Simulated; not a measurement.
**Ti4W: further runs on a relaxed guess**

This session takes a relaxed cell of Ti4W and sets out to compute bands, density of states and charges, tighten the relaxation, compute its phonons and repeat the electronic structure at other levels of theory.

Computed with an electronic-structure code (DFT PBE, scalar-relativistic, plane waves, PAW, unless a step names another level, unless a step's input says otherwise).

1 further run of the same task is left out (it didn't finish). Runs told in other sessions of the task aren't counted.

### Step 1. Starting point

Symmetry: R-3m, No. 166, trigonal system. Conventional cell: a = 4.586 Å, b = 4.586 Å, c = 13.882 Å, α = 90.00°, β = 90.00°, γ = 120.00°. Around Ti (site symmetry 3m) lie 3 W at 2.79 Å and 11 Ti at 2.85 to 3.19 Å. Around Ti (site symmetry 3m) lie 1 W at 2.55 Å and 7 Ti at 2.69 to 2.96 Å. W (site symmetry -3m) has 8 Ti at 2.55 to 2.79 Å in its first shell of neighbours.

Structure file:

```cif
data_structure
_symmetry_space_group_name_H-M 'P 1'
_symmetry_Int_Tables_number 1
_cell_length_a 5.3313
_cell_length_b 5.3313
_cell_length_c 5.3313
_cell_angle_alpha 50.950
_cell_angle_beta 50.950
_cell_angle_gamma 50.950
_cell_volume 84.29
loop_
_atom_site_label
_atom_site_type_symbol
_atom_site_fract_x
_atom_site_fract_y
_atom_site_fract_z
_atom_site_occupancy
Ti1 Ti 0.89720 0.89720 0.89720 1
Ti2 Ti 0.10280 0.10280 0.10280 1
Ti3 Ti 0.31625 0.31625 0.31625 1
Ti4 Ti 0.68375 0.68375 0.68375 1
W1 W 0.50000 0.50000 0.50000 1
```

The cell was relaxed beforehand at this level, from a generated guess; it is a trial structure. At a tolerance of 0.05 Å it has space group R-3m (No. 166); it has 16.86 Å³/atom, an uncorrected energy of +0.04 eV/atom over the elements.

### Step 2. Bands, states and charges

input.yaml

```yaml
crystal:
  lattice:
    - [2.2930759103, 1.3239079941, 4.6272768]
    - [-2.2930759103, 1.3239079941, 4.6272768]
    - [0.0, -2.6478159881, 4.6272768]
  atoms:
    - { symbol: Ti, position: [0.897199, 0.897199, 0.897199] }
    - { symbol: Ti, position: [0.102801, 0.102801, 0.102801] }
    - { symbol: Ti, position: [0.316248, 0.316248, 0.316248] }
    - { symbol: Ti, position: [0.683752, 0.683752, 0.683752] }
    - { symbol: W, position: [0.5, 0.5, 0.5] }
basis:
  ecutwfc: 420
kpoints:
  mp_grid: { grid: [12, 12, 12] }
  band_path:
    path:
      - [[0.0, 0.0, 0.0], [0.5, 0.5, 0.5], [0.77876089, 0.22123911, 0.5]]
      - [[0.5, -0.22123911, 0.22123911], [0.5, 0.0, 0.0], [0.0, 0.0, 0.0], [0.36061955, -0.36061955, 0.0]]
      - [[0.63938045, 0.0, 0.36061955], [0.5, 0.0, 0.5], [0.0, 0.0, 0.0]]
    npoints: 14
hamiltonian:
  xc: pbe
scf:
  occupations: { method: gaussian, width: 0.1 }
  n_extra_bands: 12
output:
  forces: true
  stress: true
  eigenvalues: true
  populations: true
  dos: { projected: true, de: 0.02, nscf_kmesh: { grid: [15, 15, 15] } }
  bader: true
  write_density: true
  write_potential: true
  elf: true
  volumetric_format: npy
```

Started as:

```console
> dft run input.yaml --threads 1 --pin off --max-ram 3072MiB --backend cpu --events-out ev --progress --plain --runs-dir out
```

Standard output:

```text
Warning: RAYON_NUM_THREADS=1 ignored (pool sized by the plan → 1); use --threads N
scf.n_extra_bands = 12 over 31 filled bands (N_el = 62.0): the run solves 43 bands
Engine: dft, aarch64-unknown-linux-gnu
Pseudopotentials: kind: paw
Pseudopotential: Ti, paw, valence charge 12, recommended cutoff 420 eV (normal), Ti.paw
Pseudopotential: W, paw, valence charge 14, recommended cutoff 420 eV (normal), W.paw
Functional definition: PBE
  parameter kappa = 0.804
  parameter beta = 0.06672455060314922
  exchange = pbe_x(kappa = kappa, mu = beta*pi^2/3)
  correlation = pbe_c(beta = beta)
Crystal: 5 atoms, lattice volume = 84.286 Å³
Basis set: ecut = 420 eV, 1641 PW (Γ), exchange–correlation on 72×72×72 points (8 copies of the dense FFT grid, shifted against one another)
Bands: 43, of which v1, the nominal top of the filled ones, is band 31 counted from 1 (30 counted from 0)
Symmetry: 12 space group operations
Space group: R-3m (ITA 166), of the structure as read, at distance tolerance 4.4e-5 Å
k-points: 189 of 1728
Non-local potential: Ti, projectors of the file, l = 0: 3, l = 1: 2, l = 2: 3, l = 3: 1
Non-local potential: W, projectors of the file, l = 0: 3, l = 1: 2, l = 2: 2, l = 3: 1
PAW form: soft (Blöchl's): semilocal exchange-correlation on the pseudo side does not see the compensation charge
PAW one-centre angular grid: Ti, 590 points (default); XC on 64 Gauss nodes
PAW one-centre angular grid: W, 590 points (default); XC on 64 Gauss nodes
Initial density: superposition of atomic densities (neutral atoms: chi_scale 0, normalization atom), corrected by the library's trained network
Initial wavefunctions: pseudopotential atomic-orbital guess
Functional: x = pbe(κ = 0.804, μ = 0.2195149727645171), c = pbe(β = 0.06672455060314922)
SCF iter   1: F=—  HF=-20383.346041 eV  |F-HF|=—  |Δ(HF+E_count)|=         —  Δρ=1.17e-2  dr2=2.30e-1  ethr=1.77e-3  ⟨swp⟩=4.2  Hψ=28601  notcnv=0  defer=4
preconditioner: auto → Kerker (q_TF=auto, 2.592 Å⁻¹)  [metal: Δε(μ)=0.002 eV  Ē_g=3.684 eV  σ=0.100 eV  W_gap=0.01  n_scr=20 (ndim 8)  ℏωp=19.0 eV  f_vac=0.000  D(μ)=6.80/eV (n_scr^D=70)]
SCF iter   2: F=—  HF=-20383.325538 eV  |F-HF|=—  |Δ(HF+E_count)|=   2.05e-2  Δρ=5.80e-3  dr2=5.32e-2  ethr=3.71e-4  ⟨swp⟩=1.0  Hψ=9639  notcnv=0  defer=7
SCF iter   3: F=—  HF=-20383.319034 eV  |F-HF|=—  |Δ(HF+E_count)|=   6.50e-3  Δρ=8.36e-4  dr2=6.38e-4  ethr=8.58e-5  ⟨swp⟩=2.0  Hψ=8852  notcnv=0  defer=7
SCF iter   4: F=—  HF=-20383.318943 eV  |F-HF|=—  |Δ(HF+E_count)|=   9.11e-5  Δρ=1.56e-4  dr2=1.99e-5  ethr=1.03e-6  ⟨swp⟩=2.0  Hψ=9151  notcnv=0  defer=7
SCF iter   5: F=—  HF=-20383.318945 eV  |F-HF|=—  |Δ(HF+E_count)|=   1.88e-6  Δρ=3.38e-5  dr2=7.29e-7  ethr=3.21e-8  ⟨swp⟩=2.2  Hψ=11048  notcnv=0  defer=7
SCF iter   6: F=-20383.318945 eV  HF=-20383.318945 eV  |F-HF|=1.98e-8  |Δ(HF+E_count)|=   9.21e-8  Δρ=1.07e-5  dr2=7.54e-8  ethr=1.61e-10  ⟨swp⟩=12.3  Hψ=51686  notcnv=0
SCF 1 converged in 6 iterations: F = -20383.318945 eV  dr2 = 7.54e-8
NSCF: frozen V_eff on 101 k-points
NSCF: frozen V_eff on 344 k-points
SCF converged after 6 iterations
Free energy (F): -20383.318945 eV
Harris-Foulkes:  -20383.318945 eV  (|F-HF|=1.98e-8)
Internal energy: -20383.282807 eV  (E = F + TS)
E sigma→0 (E₀):  -20383.300876 eV
Entropy (-TS):   -0.036138 eV (-7.228 meV/atom)
Fermi energy:    14.835829 eV
--- Per-component energies (eV) ---
  E_band       = -717.096393
  E_kinetic    = 1541.699414
  E_local      = -3885.444696  (includes V_loc(G=0)·N_el)
  E_nonlocal   = 34.873853
  E_hartree    = 1564.017292
  E_xc         = -656.961620
  E_vxc        = -726.900675  (∫ρ·V_xc dr)
  E_paw        = -12753.531798  (= ΣΔE_a)
  E_vpaw       = -809.357754  (= ΣTr[D̂ρ^β])
  E_aug_tail   = 0.000418  (compensation charges beyond the density's cutoff)
  E_ewald      = -6227.935669
  E_smearing   = -0.036138  (= −TS)
  E_closure    = -0.000000  (closes the sum)
  Σ components = -20383.318945   (vs F -20383.318945, Δ=0.00e0)
--- Forces (eV/Å), atoms counted from 1 ---
  atom   1  Ti     0.00000000     0.00000000     0.00004795
  atom   2  Ti     0.00000000    -0.00000000    -0.00004795
  atom   3  Ti     0.00000000    -0.00000000    -0.00428027
  atom   4  Ti     0.00000000     0.00000000     0.00428027
  atom   5  W     -0.00000000     0.00000000    -0.00000000
  max |Σ_I F_I| component: 1.68e-29 eV/Å
--- Stress (GPa, compression-positive) ---
        0.001620       0.000000       0.000000
        0.000000       0.001620       0.000000
        0.000000       0.000000       0.029916
  P = ⅓ Tr σ = 0.0111 GPa (0.111 kbar)
--- Band table (eV; the first three rows and the last of 189) ---
  k-point 0: bands = ["-57.8899", "-41.5972", "-41.5298", "-41.4573", "-41.3334", "-22.2551", "-22.2048", "-22.2048", "-17.9696", "-17.9662", "-17.9662", "-17.8320", "-17.8320", "-17.8154", "-17.8154", "-17.8052", "-17.6332", "-17.5570", "-17.4466", "-17.4466", "8.4046", "12.9972", "12.9972", "13.5311", "13.6244", "13.6244", "13.7201", "13.7201", "13.9037", "13.9037", "14.1901", "14.1962", "15.9792", "15.9827", "15.9827", "16.0453", "17.1756", "17.1756", "17.7436", "17.7436", "18.0968", "18.0968", "18.1967"]
  k-point 1: bands = ["-57.8899", "-41.5955", "-41.5301", "-41.4565", "-41.3357", "-22.2551", "-22.2052", "-22.2046", "-17.9810", "-17.9743", "-17.9614", "-17.8457", "-17.8411", "-17.8172", "-17.7935", "-17.7767", "-17.6336", "-17.5588", "-17.4561", "-17.4461", "8.4960", "12.9027", "13.0359", "13.3549", "13.5441", "13.5814", "13.6378", "13.7479", "13.9280", "14.0377", "14.2780", "14.4134", "15.8899", "15.9582", "16.0004", "16.2252", "17.0352", "17.0688", "17.7431", "17.8224", "18.0563", "18.0925", "18.1414"]
  k-point 2: bands = ["-57.8899", "-41.5909", "-41.5311", "-41.4538", "-41.3422", "-22.2552", "-22.2062", "-22.2040", "-18.0066", "-17.9954", "-17.9443", "-17.8573", "-17.8535", "-17.7981", "-17.7643", "-17.7430", "-17.6338", "-17.5639", "-17.4809", "-17.4447", "8.7646", "12.6686", "13.0814", "13.1460", "13.3498", "13.4117", "13.6777", "13.8261", "13.9968", "14.2792", "14.4227", "14.7287", "15.8426", "15.8842", "16.0729", "16.4753", "16.7727", "16.7825", "17.7688", "17.9098", "17.9402", "18.0075", "18.0963"]
  k-point 188: bands = ["-57.8899", "-41.5692", "-41.5526", "-41.4665", "-41.3299", "-22.2417", "-22.2057", "-22.2057", "-17.9468", "-17.9468", "-17.9171", "-17.9171", "-17.9062", "-17.7734", "-17.7491", "-17.7491", "-17.7206", "-17.5880", "-17.4445", "-17.4445", "10.0542", "10.8407", "12.1576", "12.1576", "13.2529", "13.6709", "13.7956", "13.7956", "14.4000", "14.4000", "14.4880", "14.4880", "15.4680", "15.4680", "17.2080", "17.2080", "17.3070", "17.5296", "17.5296", "17.7360", "18.2350", "18.2350", "18.4407"]
--- Löwdin populations: 5 sites ---
  site symbol       q [e]
     0     Ti     11.7460
     1     Ti     11.7460
     2     Ti     11.8288
     3     Ti     11.8288
     4      W     14.2835
  spilling = 0.009143 (of n_electrons = 62.000000)
--- Bader charges: 5 sites ---
  site symbol  charge [e]  shift [e]
     0     Ti      0.7232     0.0028
     1     Ti      0.7232     0.0028
     2     Ti      0.4165     0.0002
     3     Ti      0.4164     0.0002
     4      W     -2.2794     0.0060
  estimated error of the sums over rays = 7.8e-4 e
```

Wall time 2.4 min (1 thread of Arm Neoverse V2, shared host); peak memory 0.99 GiB.

By site:

| atom | Löwdin electrons | Bader charge (e) | Bader volume (Å³) |
| --- | --- | --- | --- |
| Ti1 | 11.75 | +0.72 | 13.4 |
| Ti2 | 11.75 | +0.72 | 13.4 |
| Ti3 | 11.83 | +0.42 | 14.4 |
| Ti4 | 11.83 | +0.42 | 14.4 |
| W5 | 14.28 | -2.28 | 28.8 |

The Löwdin counts miss 0.57 of the 62 electrons, which the atomic orbitals do not span, so they are no charges.

bands.tsv at the labelled points (eV, zero at the Fermi level; the bands nearest the Fermi level):

```
point  band 28  band 29  band 30  band 31  band 32  band 33  band 34  band 35
    Γ    -1.12    -0.93    -0.93    -0.65    -0.64     1.14     1.15     1.15
    T    -1.04    -0.44    -0.44    -0.35    -0.35     0.63     0.63     2.37
   H2    -0.55    -0.36    -0.13    -0.12     0.07     0.28     0.68     1.04
   H0    -0.55    -0.36    -0.13    -0.12     0.07     0.28     0.68     1.04
    L    -0.85    -0.68    -0.29    -0.28     0.05     0.32     0.88     1.21
    Γ    -1.12    -0.93    -0.93    -0.65    -0.64     1.14     1.15     1.15
   S0    -0.61    -0.47    -0.33     0.03     0.13     0.45     0.58     0.73
   S2    -0.61    -0.47    -0.33     0.03     0.13     0.45     0.58     0.73
    F    -0.84    -0.56    -0.28    -0.07     0.03     0.58     1.28     1.44
    Γ    -1.12    -0.93    -0.93    -0.65    -0.64     1.14     1.15     1.15
```

States per cell in windows of 1 eV, from dos.tsv and pdos.tsv (zero at the Fermi level):

```
from  to  total  Ti 4s  Ti 3d  W 5d
  -6  -5   0.44   0.29   0.01  0.00
  -5  -4   0.86   0.48   0.06  0.02
  -4  -3   1.30   0.58   0.28  0.13
  -3  -2   5.34   1.07   2.44  1.50
  -2  -1   4.79   0.29   2.59  1.67
  -1   0   9.14   0.34   6.35  1.93
   0   1   6.25   0.29   5.02  0.36
   1   2   4.46   0.08   4.04  0.19
```

The solved bands begin to run out at 3.2 eV, so nothing above is shown.

A further 40 or so states lie below the table's range.

The maps below are laid out on this run's own conventional cell (a, b, c = 4.586, 4.586, 13.882 Å).

Density in a lattice plane of the grid's cell (edges 4.59 and 13.88 Å, at 0.000 of the third edge), which holds Ti and W.

Ten even steps from ' ' (0.16 e/Å³) to '@' (10.10 e/Å³):
```
..              
@@--          --
::              
                
                
@@--          --
++..          ..
                
::              
----          --
::              
                
++..          ..
@@--          --
                
                
::              
@@--          --
..              
                
```
Columns run along the first of these edges and rows up along the second, over one cell in 8 and 20 even steps from the bottom left corner. Atoms in the plane (fractional): Ti at (0.00, 0.90), Ti at (0.00, 0.10), Ti at (0.00, 0.32), Ti at (0.00, 0.68), W at (0.00, 0.50).

ELF in the same plane.

Ten even steps from ' ' (0.00) to '@' (0.72):
```
**--==**==**==--
  %%..##**##..%%
##====**==**====
..==##++==++##==
==..++**==**++..
::%%::**++**::%%
##**::**==**::**
--==##++::++##==
@@++==++::++==++
  @@--##==##--@@
@@++==++::++==++
--==##++::++##==
##**::**==**::**
::%%::**++**::%%
==..++**==**++..
..==##++==++##==
##====**==**====
  %%..##**##..%%
**--==**==**==--
::++%%==..==%%++
```
Columns run along the first of these edges and rows up along the second, over one cell in 8 and 20 even steps from the bottom left corner. Atoms in the plane (fractional): Ti at (0.00, 0.90), Ti at (0.00, 0.10), Ti at (0.00, 0.32), Ti at (0.00, 0.68), W at (0.00, 0.50).

Both are smooth fields of the valence electrons: close to the nuclei they are not physical.

Maxima of ELF outside the ion cores: 0.64 between the atoms, 1.8 Å from Ti.

### Step 3. Changing settings: mp_grid.shift [0.5, 0.5, 0.5], lower_state_search light, accuracy low

input.yaml

```yaml
crystal:
  lattice:
    - [2.2930759103, 1.3239079941, 4.6272768]
    - [-2.2930759103, 1.3239079941, 4.6272768]
    - [0.0, -2.6478159881, 4.6272768]
  atoms:
    - { symbol: Ti, position: [0.897199, 0.897199, 0.897199] }
    - { symbol: Ti, position: [0.102801, 0.102801, 0.102801] }
    - { symbol: Ti, position: [0.316248, 0.316248, 0.316248] }
    - { symbol: Ti, position: [0.683752, 0.683752, 0.683752] }
    - { symbol: W, position: [0.5, 0.5, 0.5] }
basis:
  ecutwfc: 420
kpoints:
  mp_grid: { grid: [12, 12, 12], shift: [0.5, 0.5, 0.5] }
hamiltonian:
  xc: pbe
scf:
  occupations: { method: gaussian, width: 0.1 }
  lower_state_search: light
output:
  forces: true
  eigenvalues: true
  stress: true
accuracy: low
```

Started as:

```console
> dft run input.yaml --threads 1 --pin off --max-ram 3072MiB --backend cpu --events-out ev --progress --plain --runs-dir out
```

Standard output (excerpt; [...] marks lines left out):

```text
Warning: RAYON_NUM_THREADS=1 ignored (pool sized by the plan → 1); use --threads N
[...]
[... 4 set-up lines as earlier in the session ...]
[...]
Crystal: 5 atoms, lattice volume = 84.286 Å³
[...]
  atom   2  Ti     0.00000000     0.00000000     0.00012002
  atom   3  Ti     0.00000000    -0.00000000    -0.00468886
  atom   4  Ti     0.00000000     0.00000000     0.00468886
  atom   5  W     -0.00000000     0.00000000    -0.00000000
[...]
--- Stress (GPa, compression-positive) ---
        0.004278       0.000000       0.000000
        0.000000       0.004278       0.000000
        0.000000       0.000000       0.019641
  P = ⅓ Tr σ = 0.0094 GPa (0.094 kbar)
--- Band table (eV; the first three rows and the last of 182) ---
[...]
```

Wall time 32 s (1 thread of Arm Neoverse V2, shared host); peak memory 0.64 GiB.

| run | ending | energy change | pressure (GPa) | gap (eV) | force (eV/Å) | cycles | time |
| --- | --- | --- | --- | --- | --- | --- | --- |
| step 2 | converged | 0 | 0.0 | 0.00 | 0.00 | 6 | 2.4 min |
| variant | converged | -0.1 meV/atom | 0.0 | 0.00 | 0.00 | 7 | 32 s |


[end of part 1 of 4]
